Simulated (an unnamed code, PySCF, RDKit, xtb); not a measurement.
# CH3MgSSi+: a search for the lowest isomer

Given the formula CH3MgSSi+ (charge +1) and nothing else, which arrangement of the atoms is the most stable in the gas at 298.15 K, and what are its properties?

The funnel: GFN2-xTB relaxations, single points with a density functional, relaxations at PBE0-D3(BJ)/def2-SVP, harmonic vibrations, and a last energy at a higher level. All values are calculated.

7 further runs of the same task are left out: 7 set aside as unsound or not needed.

## 1. Drawing up candidates

All bonding patterns within simple valence rules are listed by program: one Lewis structure each, at most two rings and one unusual centre or charged pair. O–O, O–halogen and N–halogen bonds and N–N–N chains are not drawn. That gives 65 candidates.

c010 [MgH][S]C=[SiH+]; c035 S[C@@H]1[Mg][SiH+]1; c049 [MgH]/[Si+]=C\S; c051 [MgH][C]#[Si][SH2+]; c059 [MgH]/[C+]=[SiH]/S; c063 [SiH+]=[CH][Mg][SH]; c080 [SiH]#[C][Mg][SH2+]; c095 [MgH][C@@H]1[SiH]=[S+]1; c138 C1=[S+][Mg][SiH2]1; c142 [MgH][C]1=[S+][SiH2]1; c169 [SiH2]=[C]1[Mg][SH+]1; c170 [SiH2+][Mg][CH]=S; c171 [SiH3][C]1=[S+][Mg]1; c175 [Mg]1[C@H]2[SH+][Si@H]12; c192 C1[SiH+][Mg][S]1; c202 [Mg]1[C@@H]2[SH+][Si@H]12; c205 C=[Si]=[S+][MgH]; c209 [CH3][Mg][Si]#[S+]; c216 [SH2+][C]1=[SiH][Mg]1; c226 [CH+]=[SiH][S][MgH]; c240 [SH+]=[C]1[Mg][SiH2]1; c343 [MgH][SiH+]C=S; c380 [MgH][SiH2]C#[S+]; c383 [CH2+][Si@@H]1[Mg][S]1; c426 [MgH][CH2][Si]#[S+]; c433 C=[Si+][Mg][SH]; c459 [SH2+][Si]1=[CH][Mg]1; c483 C[Si]1=[S+][Mg]1; c517 [Mg]1[C@H]2[SiH2][S@+]12; c528 [MgH][CH+][SiH]=S; c549 [CH+]=[SiH][Mg][SH]; c550 [CH2]1[Mg][S+]=[SiH]1; c595 [CH2+][Mg][SiH]=S; c631 [MgH][S+]=C=[SiH2]; c635 [CH+]=[Si]([MgH])S; c639 [SiH2+][C@@H]1[Mg][S]1; c673 [MgH][Si]#C[SH2+]; c694 C1[Si@H]2[Mg][S@+]12; c721 S[Si@@H]1[CH+][Mg]1; c723 [CH]1=[S+][SiH2][Mg]1; and 25 more.

Candidates are built by distance geometry, with a force field where one applies, in up to four conformers (letters a to d). 16 starts with atoms placed at random are added, to find patterns that the rules miss.

## 2. Cheap relaxation of all starts

All 83 starts are relaxed the same way. One of them, c095a (enumerated, embedded by distance geometry and UFF), in full:

start.xyz

```xyz
7
c095a
C     -1.181657     1.353446    -2.037701
Mg    -0.773983    -0.788221    -2.103094
S     -1.673284     1.838565    -0.637521
Si     0.024909     2.185436    -1.255529
H     -0.528300    -2.530824    -2.127541
H     -1.678242     1.899529    -2.860434
H      1.340532     2.805031    -1.119383
```

On the command line:

```
$ xtb start.xyz --gfn 2 --opt --chrg 1
```

Log, shortened:

```text
* xtb version 6.7.1
[...]
          :  # basis functions                  37          :
[...]
          :  # electrons                        18          :
[...]
          :  Hamiltonian                  GFN2-xTB          :
[...]
          :  net charge                          1          :
          :  unpaired electrons                  0          :
[...]
   *** convergence criteria satisfied after 23 iterations ***
[...]
   *** GEOMETRY OPTIMIZATION CONVERGED AFTER 26 ITERATIONS ***
[...]
   *** convergence criteria satisfied after 3 iterations ***
[...]
         ::                     SUMMARY                     ::
         :::::::::::::::::::::::::::::::::::::::::::::::::::::
         :: total energy              -8.705671855161 Eh    ::
         :: gradient norm              0.000087293040 Eh/a0 ::
         :: HOMO-LUMO gap              2.081912113434 eV    ::
         ::.................................................::
         :: SCC energy                -8.773631852670 Eh    ::
         :: -> isotropic ES            0.129854717613 Eh    ::
         :: -> anisotropic ES         -0.014011221265 Eh    ::
         :: -> anisotropic XC         -0.007712167651 Eh    ::
         :: -> dispersion             -0.004485530459 Eh    ::
         :: repulsion energy           0.067959997509 Eh    ::
         :: add. restraining           0.000000000000 Eh    ::
         :: total charge               1.000000000000 e     ::
         :::::::::::::::::::::::::::::::::::::::::::::::::::::
[...]
         9        2.0000           -0.5365912             -14.6014 (HOMO)
        10                         -0.4600824             -12.5195 (LUMO)
[...]
          | TOTAL ENERGY               -8.705671855161 Eh   |
          | GRADIENT NORM               0.000087293040 Eh/α |
          | HOMO-LUMO GAP               2.081912113434 eV   |
           -------------------------------------------------
[...]
```

## 3. Distinct minima at GFN2-xTB

83 of the 83 relaxations converged; 24 ended on a minimum already found. 59 distinct structures remain, the lowest 22 here:

```csv
label,start,SMILES after,spin,energy (kcal/mol),note
c483a,drawn,[CH3][Si]([Mg])[S] ‡,singlet,0.0,bonds changed
c209a,drawn,[CH3][Mg][Si]#[S+],singlet,5.6,
c248,random,[MgH][S]1[CH2][Si]1 ‡,singlet,9.3,
c550a,drawn,[CH2]1[Mg][S][SiH]1 ‡,singlet,14.5,
c936a,drawn,[MgH][Si]1[CH2][S]1 ‡,singlet,15.2,
c426a,drawn,[MgH][CH2][Si]#[S+],singlet,15.7,
c736a,drawn,C1[SiH+][Mg][S]1,singlet,17.9,bonds changed
c192a,drawn,C1[SiH+][Mg][S]1,singlet,18.4,
c990a,drawn and random,[CH2]1[Mg][SiH][S]1 ‡,singlet,21.6,
c949a,drawn,C=[Si]=[S+][MgH],singlet,23.5,bonds changed
c205a,drawn,C=[Si]=[S+][MgH],singlet,23.5,
c595a,drawn,[Mg][CH2][SiH][S] ‡,singlet,25.3,bonds changed
c744a,drawn,[CH2]1[Mg][SH][Si]1 ‡,singlet,26.4,bonds changed
c689,random,[SH][Mg]1[CH2][Si]1 ‡,singlet,26.8,
c090,random,[CH2]1[Mg][SH][Si]1 ‡,singlet,27.5,
c433a,drawn,C=[Si+][Mg][SH],singlet,27.6,
c138a,drawn,C1=[S+][Mg][SiH2]1,singlet,32.8,
c343a,drawn,[CH]1[SiH][MgH][S]1 ‡,singlet,32.9,bonds changed
c779,random,[CH]1[SiH][MgH][S]1 ‡,singlet,32.9,
c962a,drawn,[CH2][Si][SH][Mg] ‡,singlet,33.5,
c645,random and drawn,[Mg][S][CH][SiH2] ‡,singlet,33.6,
c115,random,[SH][Si]1[CH2][Mg]1 ‡,singlet,36.8,
```

‡ marks the bonded skeleton alone, with all bonds drawn single: no Lewis structure was assigned that passes a check against the bond lengths.

## 4. Second filter: single points

A choice of the minima (the low ones first, few conformers of a pattern, up to a cap) and the lowest that fell apart get a single point at r2SCAN-D4/def2-SVP on the tight-binding geometry, and one at HF/STO-3G for comparison. The lowest singlets are also tried as triplets at the same geometry (label ending in t). The first, c483a:

input.yaml

```yaml
basis:
  gaussian: {orbitals: def2-SVP}
crystal:
  periodic: [false, false, false]
  atoms:
    - {symbol: C, position_ang: [-1.313032, 1.317885, -1.296791]}
    - {symbol: Mg, position_ang: [-0.651593, -1.315609, -2.897598]}
    - {symbol: S, position_ang: [2.105809, 1.815514, -2.375372]}
    - {symbol: Si, position_ang: [0.351332, 0.888156, -2.164882]}
    - {symbol: H, position_ang: [-1.550857, 0.562435, -0.533099]}
    - {symbol: H, position_ang: [-1.282148, 2.290514, -0.807509]}
    - {symbol: H, position_ang: [-2.132378, 1.334878, -2.030861]}
total_charge: 1
hamiltonian: {xc: {name: r2SCAN}, dispersion: d4}
scf: {lower_state_search: off}
```

On the command line:

```
$ dft run input.yaml --threads 2 --pin off --max-ram 4350MiB --events-out events.jsonl --progress --plain --runs-dir runs
```

Log, shortened:

```text
Warning: RAYON_NUM_THREADS=2 ignored (pool sized by the plan → 2); use --threads N
Functional definition: r2SCAN
  name "r2SCAN"
[...]
912 factors; their error is unknown
[...]
mean field -25224.95573535 eV, -927.0000251852 hartree, gradient 8.4e-6 eV, S^2 0.000000; 0 other end points of the search recorded, 0 dependent functions left out
reference -25224.95574707 eV, -927.0000256158 hartree; 25, 25 occupied and 58, 58 virtual orbitals, 912 factors
Total energy: -25225.00178607 eV, -927.0017175177 hartree
Checks for a lower state left out: stability, starts, cluster_reference, orbital_swaps, neighbouring_geometries, increment
```

It took 1.4 s on 2 threads of Intel Xeon at 2.70GHz, shared host.

Relative energies in kcal/mol, each column from its lowest structure that stays in one piece:

```csv
label,SMILES,spin,GFN2-xTB,HF/STO-3G,r2SCAN-D4/def2-SVP
c550a,[CH2]1[Mg][S][SiH]1 ‡,singlet,14.5,0.0,0.0
c483a,[CH3][Si]([Mg])[S] ‡,singlet,0.0,32.9,20.7
c209a,[CH3][Mg][Si]#[S+],singlet,5.6,18.1,24.9
c736a,C1[SiH+][Mg][S]1,singlet,17.9,18.7,34.0
c990a,[CH2]1[Mg][SiH][S]1 ‡,singlet,21.6,19.5,34.5
c426a,[MgH][CH2][Si]#[S+],singlet,15.7,51.3,42.1
c192a,C1[SiH+][Mg][S]1,singlet,18.4,21.3,44.4
c248,[MgH][S]1[CH2][Si]1 ‡,singlet,9.3,30.0,47.6
c936a,[MgH][Si]1[CH2][S]1 ‡,singlet,15.2,28.4,48.4
c483at,[CH3][Si]([Mg])[S] ‡,triplet,–,–,49.6
c205a,C=[Si]=[S+][MgH],singlet,23.5,71.3,56.4
c949a,C=[Si]=[S+][MgH],singlet,23.5,71.8,56.6
c550at,[CH2]1[Mg][S][SiH]1 ‡,triplet,–,–,65.8
c459a,[CH]1[Mg][Si]1.[SH2] ‡,singlet,69.0,111.6,83.9
c209at,[CH3][Mg][Si]#[S+],triplet,–,–,86.5
```

‡ marks the bonded skeleton alone, with all bonds drawn single: no Lewis structure was assigned that passes a check against the bond lengths.

## 5. Patterns that tight binding lost

Some ordinary bonding patterns rearranged or fell apart under GFN2-xTB. Their starts are relaxed at r2SCAN-D4/def2-SVP instead (label ending in r). The first, c095ar:

input.yaml

```yaml
crystal:
  periodic: [false, false, false]
  atoms:
    - {symbol: C, position_ang: [-1.181657, 1.353446, -2.037701]}
    - {symbol: Mg, position_ang: [-0.773983, -0.788221, -2.103094]}
    - {symbol: S, position_ang: [-1.673284, 1.838565, -0.637521]}
    - {symbol: Si, position_ang: [0.024909, 2.185436, -1.255529]}
    - {symbol: H, position_ang: [-0.528300, -2.530824, -2.127541]}
    - {symbol: H, position_ang: [-1.678242, 1.899529, -2.860434]}
    - {symbol: H, position_ang: [1.340532, 2.805031, -1.119383]}
basis:
  gaussian: {orbitals: def2-SVP}
total_charge: 1
hamiltonian: {xc: {name: r2SCAN}, dispersion: d4}
scf: {lower_state_search: "off"}
relax: {f_tol: 0.01}
```

On the command line:

```
$ dft run input.yaml --threads 2 --pin off --max-ram 4350MiB --events-out events.jsonl --progress --plain --runs-dir runs
```

Log, shortened:

```text
Warning: RAYON_NUM_THREADS=2 ignored (pool sized by the plan → 2); use --threads N
[...]
Functional definition: r2SCAN
  name "r2SCAN"
[...]
912 factors; their error is unknown
[...]
mean field -25219.70286426 eV, -926.8069857329 hartree, gradient 6.0e-6 eV, S^2 0.000000; 0 other end points of the search recorded, 0 dependent functions left out
[...]
reference -25219.70287979 eV, -926.8069863039 hartree; 25, 25 occupied and 58, 58 virtual orbitals, 912 factors
[...]
Atom 3 at     0.046787     2.390735    -1.233424 Å, force     0.002039    -0.008803     0.001857 eV/Å
Atom 4 at    -0.843940    -2.641901    -2.167391 Å, force    -0.000926     0.002306    -0.001276 eV/Å
Atom 5 at    -1.502214     1.681144    -2.966615 Å, force    -0.001298    -0.000649     0.002884 eV/Å
Atom 6 at     1.235334     3.249848    -1.042819 Å, force     0.000411     0.003374    -0.000794 eV/Å
Dipole moment:     0.564951     0.463040    -0.400155 e Å
Checks for a lower state left out: stability, starts, cluster_reference, orbital_swaps, neighbouring_geometries, increment
```

It took 22 s on 2 threads of Intel Xeon at 2.70GHz, shared host.

Energies at r2SCAN-D4/def2-SVP after that relaxation, from the lowest structure of the screen (which was not relaxed at this level):

```csv
label,SMILES,spin,energy (kcal/mol)
c095ar,[MgH][C@@H]1[SiH]=[S+]1,singlet,73.0
c142ar,[MgH][C]1=[S+][SiH2]1,singlet,66.5
c169ar,[SiH2]=[C]1[Mg][SH+]1,singlet,73.3
c171ar,[SiH3][C]1=[S+][Mg]1,singlet,61.1
c175ar,[H]1[Mg][CH]2[SH][Si]12 ‡,singlet,64.3
```

‡ marks the bonded skeleton alone, with all bonds drawn single: no Lewis structure was assigned that passes a check against the bond lengths.

## 6. Refinement at PBE0-D3(BJ)/def2-SVP

3 candidates are relaxed at PBE0-D3(BJ)/def2-SVP (chosen among the lowest in one piece). The first, c550a:

input.yaml

```yaml
crystal:
  periodic: [false, false, false]
  atoms:
    - {symbol: C, position_ang: [-1.290288, 0.735532, -1.031857]}
    - {symbol: Mg, position_ang: [-1.577401, 2.807570, -1.760806]}
    - {symbol: S, position_ang: [0.289090, 2.424826, -3.261732]}
    - {symbol: Si, position_ang: [0.125022, 0.610738, -2.248752]}
    - {symbol: H, position_ang: [-0.994868, 0.626589, 0.017479]}
    - {symbol: H, position_ang: [-2.111809, 0.035796, -1.220719]}
    - {symbol: H, position_ang: [1.109296, -0.389387, -2.659448]}
basis:
  gaussian:
    orbitals: def2-SVP
hamiltonian:
  xc: {name: PBE0}
  dispersion: d3bj
total_charge: 1
scf:
  lower_state_search: "off"
relax:
  f_tol: 0.003
```

On the command line:

```
$ dft run input.yaml --threads 2 --pin off --max-ram 4350MiB --events-out events.jsonl --progress --plain --runs-dir runs
```

Log, shortened:

```text
Warning: RAYON_NUM_THREADS=2 ignored (pool sized by the plan → 2); use --threads N
[...]
Functional definition: PBE0
  name "PBE0"
[...]
822 factors; integrals over basis functions are off by at most 3.7e-4 eV
[...]
mean field -25217.33619125 eV, -926.7200121040 hartree, gradient 2.0e-6 eV, S^2 0.000000; 0 other end points of the search recorded, 0 dependent functions left out
[...]
Atom 3 at     0.097411     0.686531    -2.259940 Å, force     0.002498    -0.000158    -0.002095 eV/Å
Atom 4 at    -0.945526     0.613334    -0.013720 Å, force     0.000137     0.000298    -0.000227 eV/Å
Atom 5 at    -2.068541     0.019360    -1.258822 Å, force     0.000091     0.000289    -0.000244 eV/Å
Atom 6 at     1.028700    -0.428029    -2.568471 Å, force    -0.000022    -0.000044     0.000028 eV/Å
Dipole moment:    -0.885523     0.439559     0.588921 e Å
Checks for a lower state left out: stability, starts, cluster_reference, orbital_swaps, neighbouring_geometries, increment
```

Run time: 13 s. Hardware: 2 threads of Intel Xeon at 2.70GHz, shared host.

Energy change by step (eV): 0.0000, -0.0848, -0.1125, -0.1161, -0.1131, -0.1167, -0.1167.

After the run. Bond lengths: C1–Mg2 2.123 Å, Mg2–S3 2.453 Å, C1–Si4 1.829 Å, S3–Si4 2.036 Å, C1–H5 1.105 Å, C1–H6 1.105 Å, Si4–H7 1.485 Å. Some angles: C1–Mg2–S3 88.3°, Mg2–C1–Si4 86.5°, Mg2–S3–Si4 73.8°, C1–Si4–S3 111.4°, Mg2–C1–H5 118.2°, Mg2–C1–H6 118.2°, Si4–C1–H5 112.8°, Si4–C1–H6 112.8°, C1–Si4–H7 129.8°, S3–Si4–H7 118.7°.

## 7. After refinement

```csv
label,spin,r2SCAN-D4/def2-SVP (kcal/mol),"PBE0-D3(BJ)/def2-SVP, relaxed (kcal/mol)",time
c550a,singlet,0.0,0.0,13 s
c483a,singlet,20.7,11.7,17 s
c209a,singlet,24.9,24.9,15 s
```

c550a: Bond lengths: C1–Mg2 2.123 Å, Mg2–S3 2.453 Å, C1–Si4 1.829 Å, S3–Si4 2.036 Å, C1–H5 1.105 Å, C1–H6 1.105 Å, Si4–H7 1.485 Å. Some angles: C1–Mg2–S3 88.3°, Mg2–C1–Si4 86.5°, Mg2–S3–Si4 73.8°, C1–Si4–S3 111.4°, Mg2–C1–H5 118.2°, Mg2–C1–H6 118.2°, Si4–C1–H5 112.8°, Si4–C1–H6 112.8°, C1–Si4–H7 129.8°, S3–Si4–H7 118.7°.

c483a: Bond lengths: C1–Si4 1.853 Å, Mg2–Si4 2.622 Å, S3–Si4 1.946 Å, C1–H5 1.102 Å, C1–H6 1.102 Å, C1–H7 1.102 Å. Angles: C1–Si4–Mg2 120.1°, C1–Si4–S3 135.1°, Mg2–Si4–S3 104.8°, Si4–C1–H5 110.1°, Si4–C1–H6 108.3°, Si4–C1–H7 110.0°, H5–C1–H6 109.9°, H5–C1–H7 108.7°, H6–C1–H7 109.9°.

c209a: Bond lengths: C1–Mg2 2.065 Å, Mg2–Si4 2.840 Å, S3–Si4 1.908 Å, C1–H5 1.101 Å, C1–H6 1.101 Å, C1–H7 1.101 Å. Angles: C1–Mg2–Si4 180.0°, Mg2–Si4–S3 180.0°, Mg2–C1–H5 109.5°, Mg2–C1–H6 109.5°, Mg2–C1–H7 109.5°, H5–C1–H6 109.4°, H5–C1–H7 109.4°, H6–C1–H7 109.4°.

## 8. Vibrations and thermal terms

The lowest few in one piece go on as finalists. Harmonic vibrations at PBE0-D3(BJ)/def2-SVP test each finalist and give the zero-point energy and the thermal terms. The first, c550a:

input.yaml

```yaml
crystal:
  periodic: [false, false, false]
  atoms:
    - symbol: C
      position_ang: [-1.278431, 0.765530, -1.056743]
    - symbol: Mg
      position_ang: [-1.582250, 2.755700, -1.731878]
    - symbol: S
      position_ang: [0.297677, 2.439236, -3.276260]
    - symbol: Si
      position_ang: [0.097411, 0.686531, -2.259940]
    - symbol: H
      position_ang: [-0.945526, 0.613334, -0.013720]
    - symbol: H
      position_ang: [-2.068541, 0.019360, -1.258822]
    - symbol: H
      position_ang: [1.028700, -0.428029, -2.568471]
basis:
  gaussian:
    orbitals: def2-SVP
total_charge: 1
hamiltonian:
  xc: {name: PBE0}
  dispersion: d3bj
scf:
  lower_state_search: off
phonons: {}
```

On the command line:

```
$ dft run input.yaml --threads 2 --pin off --max-ram 4350MiB --events-out events.jsonl --progress --plain --runs-dir runs
```

Log, shortened:

```text
Warning: RAYON_NUM_THREADS=2 ignored (pool sized by the plan → 2); use --threads N
Functional definition: PBE0
  name "PBE0"
[...]
822 factors; integrals over basis functions are off by at most 3.6e-4 eV
[...]
mean field -25217.45225069 eV, -926.7242772100 hartree, gradient 1.6e-6 eV, S^2 0.000000; 0 other end points of the search recorded, 0 dependent functions left out
[...]
Atom 5 at    -2.068541     0.019360    -1.258822 Å, force     0.000095     0.000277    -0.000241 eV/Å
Atom 6 at     1.028700    -0.428029    -2.568471 Å, force    -0.000006    -0.000055     0.000019 eV/Å
Dipole moment:    -0.885524     0.439560     0.588921 e Å
Vibrations: 47.66 324.58 362.16 438.11 462.43 516.37 615.49 698.63 796.40 801.27 868.92 1317.08 2287.49 3075.48 3141.30 cm⁻¹, zero-point energy 0.976584 eV
Checks for a lower state left out: stability, starts, cluster_reference, orbital_swaps, neighbouring_geometries, increment
```

Wall time 48 s (2 threads of Intel Xeon at 2.70GHz, shared host).

## 9. Thermal terms of the finalists

At 298.15 K and 1 atm, ideal gas, rigid rotor and harmonic oscillator:

```csv
label,SMILES,spin,point group,lowest mode (cm⁻¹),zero-point (kcal/mol),G − E (kcal/mol)
c550a,[CH2]1[Mg][S][SiH]1 ‡,singlet,Cs,48,22.5,3.7
c483a,[CH3][Si]([Mg])[S] ‡,singlet,Cs,71,24.5,4.5
c209a,[CH3][Mg][Si]#[S+],singlet,C3v,51,23.6,3.9
```

‡ marks the bonded skeleton alone, with all bonds drawn single: no Lewis structure was assigned that passes a check against the bond lengths.

## 10. The final energy

Single points at CCSD(T)/def2-TZVP on the refined geometries decide the order.

c550a, CCSD(T)/def2-TZVP:

input.yaml

```yaml
crystal:
  periodic: [false, false, false]
  atoms:
    - {symbol: C, position_ang: [-1.278431, 0.765530, -1.056743]}
    - {symbol: Mg, position_ang: [-1.582250, 2.755700, -1.731878]}
    - {symbol: S, position_ang: [0.297677, 2.439236, -3.276260]}
    - {symbol: Si, position_ang: [0.097411, 0.686531, -2.259940]}
    - {symbol: H, position_ang: [-0.945526, 0.613334, -0.013720]}
    - {symbol: H, position_ang: [-2.068541, 0.019360, -1.258822]}
    - {symbol: H, position_ang: [1.028700, -0.428029, -2.568471]}
basis:
  gaussian: {orbitals: def2-TZVP}
total_charge: 1
correlation: {method: ccsd_t, frozen_orbitals: {S: 5, Mg: 1, C: 1, H: 0, Si: 5}}
```

On the command line:

```
$ dft run input.yaml --threads 2 --pin off --max-ram 4350MiB --events-out events.jsonl --progress --plain --runs-dir runs
```

Log, shortened:

```text
Warning: RAYON_NUM_THREADS=2 ignored (pool sized by the plan → 2); use --threads N
Functional definition: HF
  name "HF"
[...]
1065 factors; integrals over basis functions are off by at most 1.2e-3 eV
[...]
mean field -25184.91554636 eV, -925.5285753797 hartree, gradient 2.5e-6 eV, S^2 0.000000; 0 other end points of the search recorded, 0 dependent functions left out
12 core orbitals not correlated: weight in the atoms' cores, before any rotation towards them, 1.000 or more for the frozen orbitals, at most 0.000 for the correlated occupied ones
reference -25184.91554636 eV, -925.5285753797 hartree; 13, 13 occupied and 130, 130 virtual orbitals, 1065 factors
second order -16.89535332 eV of doubles, -0.00000000 eV of singles
cycle   1  -17.53009170 eV  change   -6.3e-1 eV  update   9.4e-2
[...]
cycle  11  -17.98899828 eV  change   -1.2e-5 eV  update   1.3e-5
perturbative correction -0.73414589 eV, -0.0269793638 hartree
Total energy: -25203.63869053 eV, -926.2166382370 hartree
```

Wall time 31 s (2 threads of Intel Xeon at 2.70GHz, shared host); peak memory 1.1 GiB.

## 11. c483a at CCSD(T)/def2-TZVP

input.yaml

```yaml
crystal:
  periodic: [false, false, false]
  atoms:
    - {symbol: C, position_ang: [-1.394596, 1.443137, -1.201045]}
    - {symbol: Mg, position_ang: [0.010666, -1.542560, -3.273709]}
    - {symbol: S, position_ang: [1.882912, 1.474253, -2.461182]}
    - {symbol: Si, position_ang: [0.090511, 0.803759, -2.105675]}
    - {symbol: H, position_ang: [-1.665298, 0.754291, -0.384932]}
    - {symbol: H, position_ang: [-1.147359, 2.434503, -0.788791]}
    - {symbol: H, position_ang: [-2.249702, 1.526390, -1.890779]}
basis:
  gaussian:
    orbitals: def2-TZVP
total_charge: 1
correlation:
  method: ccsd_t
  frozen_orbitals: {S: 5, Mg: 1, C: 1, H: 0, Si: 5}
```

On the command line:

```
$ dft run input.yaml --threads 2 --pin off --max-ram 4350MiB --events-out events.jsonl --progress --plain --runs-dir runs
```

Log, shortened:

```text
Warning: RAYON_NUM_THREADS=2 ignored (pool sized by the plan → 2); use --threads N
Functional definition: HF
  name "HF"
[...]
1065 factors; integrals over basis functions are off by at most 1.1e-3 eV
[...]
mean field -25184.06779339 eV, -925.4974210327 hartree, gradient 1.7e-6 eV, S^2 0.000000; 0 other end points of the search recorded, 0 dependent functions left out; unrestricted orbitals would lower it
12 core orbitals not correlated: weight in the atoms' cores, before any rotation towards them, 1.000 or more for the frozen orbitals, at most 0.000 for the correlated occupied ones
reference -25184.06779339 eV, -925.4974210327 hartree; 13, 13 occupied and 130, 130 virtual orbitals, 1065 factors
second order -16.97339626 eV of doubles, -0.00000000 eV of singles
cycle   1  -17.58116881 eV  change   -6.1e-1 eV  update   1.1e-1
[...]
cycle  13  -18.09684845 eV  change   -9.7e-7 eV  update   1.2e-5
perturbative correction -0.79515768 eV, -0.0292215058 hartree
Total energy: -25202.95979952 eV, -926.1916894525 hartree
```

Run time: 33 s. Hardware: 2 threads of Intel Xeon at 2.70GHz, shared host; peak memory 1.1 GiB.

For c483a the log finds that unrestricted Hartree-Fock orbitals lie lower, a sign to watch the closed-shell reference there.

(Continued in part 2 of 2.)
